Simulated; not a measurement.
# AlCo (rocksalt type): how the settings move a single-point run

How sensitive is a single-point run of AlCo (rocksalt type) to its settings? A reference run comes first, then one run with altered input.

Computed with an electronic-structure code (reference: DFT, PBE, norm-conserving pseudopotentials, the program's default files, scalar-relativistic, unless a step's input says otherwise).

## 1. The starting structure

The structure is cubic, space group Fm-3m (No. 225). The conventional cell has a = 4.589 Å, b = 4.589 Å, c = 4.589 Å, α = 90.00°, β = 90.00°, γ = 90.00°. Co (site symmetry m-3m) has 6 Al at 2.29 Å as nearest neighbours. Al (site symmetry m-3m) has 6 Co at 2.29 Å as nearest neighbours.

Coordinates:

```
Co Al
1.0
     0.00000    2.29448    2.29448
     2.29448    0.00000    2.29448
     2.29448    2.29448    0.00000
Co Al
1 1
Direct
  0.00000 0.00000 0.00000
  0.50000 0.50000 0.50000
```

## 2. Reference

The input, input.yaml:

```yaml
crystal:
  lattice:
    - [0.0, 2.2944755942, 2.2944755942]
    - [2.2944755942, 0.0, 2.2944755942]
    - [2.2944755942, 2.2944755942, 0.0]
  atoms:
    - { symbol: Co, position: [0.0, 0.0, 0.0] }
    - { symbol: Al, position: [0.5, 0.5, 0.5] }
kpoints:
  mp_grid: { grid: [15, 15, 15] }
scf:
  occupations: { method: fermi_dirac, width: 0.05 }
hamiltonian:
  xc: pbe
  pseudopotentials: { kind: nc }
output:
  forces: true
  stress: true
  eigenvalues: true
```

Launch:

```sh
dft run input.yaml --threads 1 --pin off --max-ram 2048MiB --backend cpu --events-out ev --progress --plain --runs-dir out
```

The main lines of its log:

```text
[...]
Basis set: ecut = 1306.14654 eV, 2637 PW (Γ), exchange–correlation on 80×80×80 points (8 copies of the dense FFT grid, shifted against one another)
[...]
k-points: 120 of 3375
[...]
SCF iter   1: F=—  HF=-4331.672400 eV  |F-HF|=—  |Δ(HF+E_count)|=         —  Δρ=1.31e-1  dr2=4.20e0  ethr=3.10e-3  ⟨swp⟩=5.0  Hψ=8747  notcnv=0
preconditioner: auto → none  [metal: Δε(μ)=0.010 eV  Ē_g=8.315 eV  σ=0.050 eV  W_gap=0.05  n_scr=8 (ndim 8)  ℏωp=26.2 eV  f_vac=0.000  D(μ)=1.14/eV (n_scr^D=14)  sad-step TF]
SCF iter   2: F=—  HF=-4331.272613 eV  |F-HF|=—  |Δ(HF+E_count)|=   4.00e-1  Δρ=1.17e-1  dr2=1.85e0  ethr=3.10e-3  ⟨swp⟩=3.3  Hψ=4722  notcnv=0
[...]
SCF iter   7: F=—  HF=-4330.956620 eV  |F-HF|=—  |Δ(HF+E_count)|=   4.06e-6  Δρ=4.95e-5  dr2=4.94e-7  ethr=2.24e-7  ⟨swp⟩=1.9  Hψ=1934  notcnv=0
SCF iter   8: F=-4330.956620 eV  HF=-4330.956620 eV  |F-HF|=1.13e-8  |Δ(HF+E_count)|=   6.67e-8  Δρ=1.23e-5  dr2=1.32e-8  ethr=5.00e-10  ⟨swp⟩=7.2  Hψ=8546  notcnv=0
[...]
SCF converged after 8 iterations
Free energy (F): -4330.956620 eV
[...]
E sigma→0 (E₀):  -4330.951906 eV
[...]
Fermi energy:    13.860282 eV
[...]
  P = ⅓ Tr σ = 19.8367 GPa (198.367 kbar)
[...]
```

Run time: 6.3 s. Hardware: 1 thread of Intel Xeon Platinum 8488C (Sapphire Rapids), shared host; peak memory 0.44 GiB.

## 3. Variant: preconditioner none, mixing.algorithm msr1, mixing.beta 0.05

input.yaml, as its differences from that of step 2:

```diff
@@ -12,2 +12,3 @@
   occupations: { method: fermi_dirac, width: 0.05 }
+  mixing: { preconditioner: none, algorithm: msr1, beta: 0.05 }
 hamiltonian:
```

Launch:

```sh
dft run input.yaml --threads 1 --pin off --max-ram 2048MiB --backend cpu --events-out ev --progress --plain --runs-dir out
```

Standard output:

```text
Engine: dft
Pseudopotentials: kind: nc
Pseudopotential: Co, nc, valence charge 17, recommended cutoff 1306.14654 eV (normal), Co.nc.paw (PseudoDojo's, or run here from an input of PseudoDojo's: the run reads no file of this project's for it)
Pseudopotential: Al, nc, valence charge 3, recommended cutoff 544.227725 eV (normal), Al.nc.paw
Functional definition: PBE
  parameter kappa = 0.804
  parameter beta = 0.06672455060314922
  exchange = pbe_x(kappa = kappa, mu = beta*pi^2/3)
  correlation = pbe_c(beta = beta)
Crystal: 2 atoms, lattice volume = 24.159 Å³
Basis set: ecut = 1306.14654 eV, 2637 PW (Γ), exchange–correlation on 80×80×80 points (8 copies of the dense FFT grid, shifted against one another)
Bands: 14, of which v1, the nominal top of the filled ones, is band 10 counted from 1 (9 counted from 0)
Symmetry: 48 space group operations
Space group: Fm-3m (ITA 225), of the structure as read, at distance tolerance 2.9e-5 Å
k-points: 120 of 3375
Non-local potential: Co, projectors of the file, l = 0: 2, l = 1: 2, l = 2: 2
Non-local potential: Al, projectors of the file, l = 0: 2, l = 1: 2, l = 2: 2
Initial density: superposition of atomic densities (chi_scale 0.1, normalization cell, long waves kept (reshape's long-wave potential 0.00 eV rms))
Initial wavefunctions: pseudopotential atomic-orbital guess
Functional: x = pbe(κ = 0.804, μ = 0.2195149727645171), c = pbe(β = 0.06672455060314922)
SCF iter   1: F=—  HF=-4331.672400 eV  |F-HF|=—  |Δ(HF+E_count)|=         —  Δρ=1.31e-1  dr2=4.20e0  ethr=3.10e-3  ⟨swp⟩=5.0  Hψ=8747  notcnv=0
SCF iter   2: F=—  HF=-4331.349125 eV  |F-HF|=—  |Δ(HF+E_count)|=   3.23e-1  Δρ=9.24e-2  dr2=2.16e0  ethr=3.10e-3  ⟨swp⟩=1.0  Hψ=2645  notcnv=0
SCF iter   3: F=—  HF=-4331.011244 eV  |F-HF|=—  |Δ(HF+E_count)|=   3.38e-1  Δρ=3.64e-2  dr2=1.15e-1  ethr=3.10e-3  ⟨swp⟩=2.6  Hψ=2853  notcnv=0
SCF iter   4: F=—  HF=-4330.969425 eV  |F-HF|=—  |Δ(HF+E_count)|=   4.18e-2  Δρ=1.48e-2  dr2=5.80e-2  ethr=5.77e-4  ⟨swp⟩=3.0  Hψ=4289  notcnv=0
SCF iter   5: F=—  HF=-4330.956622 eV  |F-HF|=—  |Δ(HF+E_count)|=   1.28e-2  Δρ=1.94e-3  dr2=3.42e-4  ethr=2.90e-4  ⟨swp⟩=2.6  Hψ=2738  notcnv=0
SCF iter   6: F=—  HF=-4330.956639 eV  |F-HF|=—  |Δ(HF+E_count)|=   1.72e-5  Δρ=7.79e-4  dr2=1.43e-4  ethr=1.71e-6  ⟨swp⟩=2.0  Hψ=2865  notcnv=0
SCF iter   7: F=—  HF=-4330.956617 eV  |F-HF|=—  |Δ(HF+E_count)|=   2.22e-5  Δρ=1.88e-4  dr2=8.16e-6  ethr=7.13e-7  ⟨swp⟩=1.0  Hψ=1693  notcnv=0
SCF iter   8: F=—  HF=-4330.956620 eV  |F-HF|=—  |Δ(HF+E_count)|=   2.79e-6  Δρ=1.46e-5  dr2=1.19e-8  ethr=5.00e-10  ⟨swp⟩=5.9  Hψ=9547  notcnv=0
SCF iter   9: F=-4330.956620 eV  HF=-4330.956620 eV  |F-HF|=4.42e-9  |Δ(HF+E_count)|=   1.58e-9  Δρ=6.94e-6  dr2=5.20e-9  ethr=5.96e-11  ⟨swp⟩=2.0  Hψ=5978  notcnv=0
SCF 1 converged in 9 iterations: F = -4330.956620 eV  dr2 = 5.20e-9
SCF converged after 9 iterations
Free energy (F): -4330.956620 eV
Harris-Foulkes:  -4330.956620 eV  (|F-HF|=4.42e-9)
Internal energy: -4330.947193 eV  (E = F + TS)
E sigma→0 (E₀):  -4330.951906 eV
Entropy (-TS):   -0.009427 eV (-4.713 meV/atom)
Fermi energy:    13.860276 eV
--- Per-component energies (eV) ---
  E_band       = -290.033788
  E_kinetic    = 1883.371032
  E_local      = -3921.500910  (includes V_loc(G=0)·N_el)
  E_nonlocal   = -503.175393
  E_hartree    = 1428.968704
  E_xc         = -900.582482
  E_vxc        = -606.670884  (∫ρ·V_xc dr)
  E_ewald      = -2318.028144
  E_smearing   = -0.009427  (= −TS)
  E_closure    = 0.000000  (closes the sum)
  Σ components = -4330.956620   (vs F -4330.956620, Δ=0.00e0)
--- Forces (eV/Å), atoms counted from 1 ---
  atom   1  Co    -0.00000000     0.00000000     0.00000000
  atom   2  Al    -0.00000000     0.00000000    -0.00000000
  max |Σ_I F_I| component: 2.50e-30 eV/Å
--- Stress (GPa, compression-positive) ---
       19.836812       0.000000      -0.000000
       -0.000000      19.836812       0.000000
       -0.000000      -0.000000      19.836812
  P = ⅓ Tr σ = 19.8368 GPa (198.368 kbar)
--- Band table (eV; the first three rows and the last of 120) ---
  k-point 0: bands = ["-80.4562", "-43.7815", "-43.7815", "-43.7815", "3.2409", "12.0821", "12.0821", "12.0821", "12.2842", "12.2842", "22.0354", "22.0354", "22.0354", "25.7411"]
  k-point 1: bands = ["-80.4561", "-43.7823", "-43.7816", "-43.7816", "3.3389", "12.0309", "12.1020", "12.1020", "12.2712", "12.2712", "21.3464", "22.0034", "22.0034", "24.9377"]
  k-point 2: bands = ["-80.4559", "-43.7845", "-43.7820", "-43.7820", "3.6311", "11.8772", "12.0888", "12.0888", "12.3082", "12.3082", "19.8303", "21.9236", "21.9236", "24.5747"]
  k-point 119: bands = ["-80.4545", "-43.7938", "-43.7931", "-43.7889", "9.3176", "10.3538", "10.3748", "11.6831", "13.3840", "13.9359", "14.3365", "14.6571", "16.0881", "25.3134"]
```

Run time: 7.3 s. Hardware: 1 thread of Intel Xeon Platinum 8488C (Sapphire Rapids), shared host; peak memory 0.45 GiB.

With the changed mixing the energy agrees within 0.5 meV/atom. Cost: 9 SCF cycles against 8.

## 4. Comparison

| run | ending | energy change | pressure (GPa) | gap (eV) | force (eV/Å) | cycles | time |
| --- | --- | --- | --- | --- | --- | --- | --- |
| reference | converged | 0 | 19.8 | 0.00 | 0.00 | 8 | 6.3 s |
| 1: preconditioner none, mixing.algorithm msr1, mixing.beta 0.05 | converged | 0.0 meV/atom | 19.8 | 0.00 | 0.00 | 9 | 7.3 s |

Residual by cycle in the longest SCF loop of each run; runs are numbered as in the table. The quantity is the density residual dr2, in eV.

| cycle | reference | run 1 |
| --- | --- | --- |
| 1 | 4.2 | 4.2 |
| 2 | 1.85 | 2.16 |
| 3 | 0.0558 | 0.115 |
| 4 | 0.00468 | 0.058 |
| 5 | 6.0e-4 | 3.4e-4 |
| 6 | 4.5e-5 | 1.4e-4 |
| 7 | 4.9e-7 | 8.2e-6 |
| 8 | 1.3e-8 | 1.2e-8 |
| 9 | - | 5.2e-9 |

The changed mixing doesn't alter the result here (within 0.5 meV/atom). Cost: 9 SCF cycles against 8. The structure is not at rest: the sound run finds 20 GPa, so these are no properties of the relaxed crystal. The reference leaves spin out although Co can carry a moment, so its state need not be the lowest.
